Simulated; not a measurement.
What does this script print? It uses the Python package of the program (0.2.0).

`torsion_c2h6osesi.py`:
```python
# -*- coding: utf-8 -*-
import dft
from ase import Atoms

atoms = Atoms(["Si", "C", "Se", "C", "O", "H", "H", "H", "H", "H", "H"], positions=[
    (-1.356, -0.4614, 0.2153),
    (0.4088, 0.0119, 0.0912),
    (1.5457, -0.2823, 1.6071),
    (1.1165, 0.1618, -1.2403),
    (0.6274, 1.2682, -0.5101),
    (-2.0009, 0.3036, 1.3468),
    (-2.0645, -0.0089, -1.0282),
    (-1.5098, -1.8503, 0.3854),
    (0.76, 0.7158, 2.511),
    (2.1519, 0.0868, -1.2525),
    (0.3862, -0.0022, -2.1052),
])

first = (
    dft.Crystal.molecule_from_ase(atoms).calculation()
    .basis(gaussian="def2-SVP")
    .functional("pbe0")
    .relax(force_tolerance=0.02, max_steps=80)
)
atoms.positions = first.run().report["positions_ang"]

start = atoms.get_dihedral(2, 1, 0, 5)
energies = {}
for turn in range(0, 121, 15):
    turned = atoms.copy()
    turned.set_dihedral(2, 1, 0, 5, start + turn, indices=[0, 5, 6, 7])
    calculation = dft.Crystal.molecule_from_ase(turned).calculation()
    calculation = calculation.basis(gaussian="def2-SVP")
    calculation = calculation.correlation("mp2")
    energies[round((start + turn) % 360)] = calculation.run().report["free_energy_ev"]
floor = min(energies.values())
print("dihedral Se2-C1-Si0-H5 (deg)   E - E(min) (kJ/mol)")
for angle, e in sorted(energies.items()):
    print(f"{angle:8d} {96.485332 * (e - floor):14.3f}  " + "#" * int(30 * (e - floor) / max(max(energies.values()) - floor, 1e-9)))
```

```console
$ python torsion_c2h6osesi.py
dihedral Se2-C1-Si0-H5 (deg)   E - E(min) (kJ/mol)
      61          0.000
      76          1.655  ###
      91          6.084  ##############
     106         10.752  #########################
     121         12.875  ##############################
     136         11.159  #########################
     151          6.669  ###############
     166          2.118  ####
     181          0.154
```

Notes:
- The settings weren't tested for convergence.
- The scan is rigid and the energies are electronic, in a modest basis. With rigid groups the curve can differ much from the relaxed path, the start wasn't checked as a minimum of this torsion, and equivalent turns needn't return to the same energy.
- The start is relaxed with a density functional and scanned with the wavefunction method, so it isn't exactly that method's minimum.
- Wall time of the script: 120 s on 1 thread of Arm Neoverse V1 (shared host), peak memory 0.39 GiB.
